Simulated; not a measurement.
# GaAs: the cost of one run

Program: an electronic-structure code, driven from Python. Level of theory: DFT PBE, plane waves, PAW. These are calculated values, not measurements.

## 1. The system

It takes space group P6_3mc (No. 186, hexagonal). Conventional cell: a = 3.994 Å, b = 3.994 Å, c = 6.586 Å, α = 90.00°, β = 90.00°, γ = 120.00°. Ga (site symmetry 3m) has 4 As at 2.45 to 2.46 Å as nearest neighbours. As (site symmetry 3m) is surrounded by 4 Ga at 2.45 to 2.46 Å.

POSCAR, read by the script:

```text
GaAs
1.0
   3.99359044    0.00000000    0.00000000
  -1.99679522    3.45855078    0.00000000
   0.00000000    0.00000000    6.58610919
Ga As
2 2
Direct
   0.33333333    0.66666667    0.99998410
   0.66666667    0.33333333    0.49998410
   0.33333333    0.66666667    0.37401590
   0.66666667    0.33333333    0.87401590
```

## 2. The script

Input file gaas.py:

```python
"""Cell of GaAs under pressure."""

import dft
from ase.io import read
import numpy as np
import pandas as pd

def edges_and_angles(cell):
    cell = np.asarray(cell)
    a, b, c = np.linalg.norm(cell, axis=1)
    cosines = cell[1] @ cell[2] / (b * c), cell[0] @ cell[2] / (a * c), cell[0] @ cell[1] / (a * b)
    return (a, b, c, *np.degrees(np.arccos(cosines)))


def main() -> None:
    atoms = read("POSCAR", format="vasp")
    xtal = dft.Crystal.from_ase(atoms)

    calc = xtal.calculation()
    calc = calc.kpoints(6, 6, 4).functional(dft.Functional.PBE)
    calc = calc.basis(38 * dft.Ry).occupations(dft.OccupationsMethod.FIXED)

    # H = F + PV, with 1 GPa A^3 = 1/160.21766 eV
    rows = []
    for pressure in [0, 5, 10, 20]:
        result = calc.relax(cell=True, pressure=pressure, force_tolerance=0.03).run(threads=1)
        cell = result.lattice.cell_ang
        n_atoms = len(result.lattice.sites)
        volume = abs(np.linalg.det(cell)) / n_atoms
        enthalpy = result.report["free_energy_ev"] / n_atoms + pressure * volume / 160.21766
        rows.append((pressure, volume, enthalpy, *edges_and_angles(cell)))
        print(f"{pressure} GPa done: {volume:.4f} A^3/atom")

    table = pd.DataFrame(rows, columns=["P_GPa", "V_A3_atom", "H_eV_atom", "a", "b", "c", "alpha", "beta", "gamma"])
    print(table.round(4).to_string(index=False))
    p, v = np.array([row[0] for row in rows], float), np.array([row[1] for row in rows])
    print("mean bulk modulus between rows (GPa):", np.round(-np.diff(p) / np.diff(np.log(v)), 1))


if __name__ == "__main__":
    main()
```

## 3. The calls as engine input

The package turns the script's settings into the engine's input (first run):

```yaml
crystal:
  lattice:
    - [3.99359044, 0.0, 0.0]
    - [-1.99679522, 3.45855078, 0.0]
    - [0.0, 0.0, 6.58610919]
  atoms:
    - { symbol: Ga, position: [0.3333333299999999, 0.6666666699999999, 0.9999841] }
    - { symbol: Ga, position: [0.6666666700000001, 0.33333333, 0.4999841] }
    - { symbol: As, position: [0.3333333299999999, 0.6666666699999999, 0.37401590000000007] }
    - { symbol: As, position: [0.6666666700000001, 0.33333333, 0.8740159] }
basis:
  ecutwfc: 517.016338673772
kpoints:
  mp_grid:
    grid: [6, 6, 4]
hamiltonian:
  xc: pbe
scf:
  occupations:
    method: fixed
relax:
  f_tol: 0.03
  cell:
    p_target: 0.0
```

## 4. The run

The run is started by

```console
$ python gaas.py
```

**Question.** How long does this script take on 1 thread of Arm Neoverse V1, shared host, and how much memory does it need?

About 2.2 min, with a peak of 0.54 GiB.
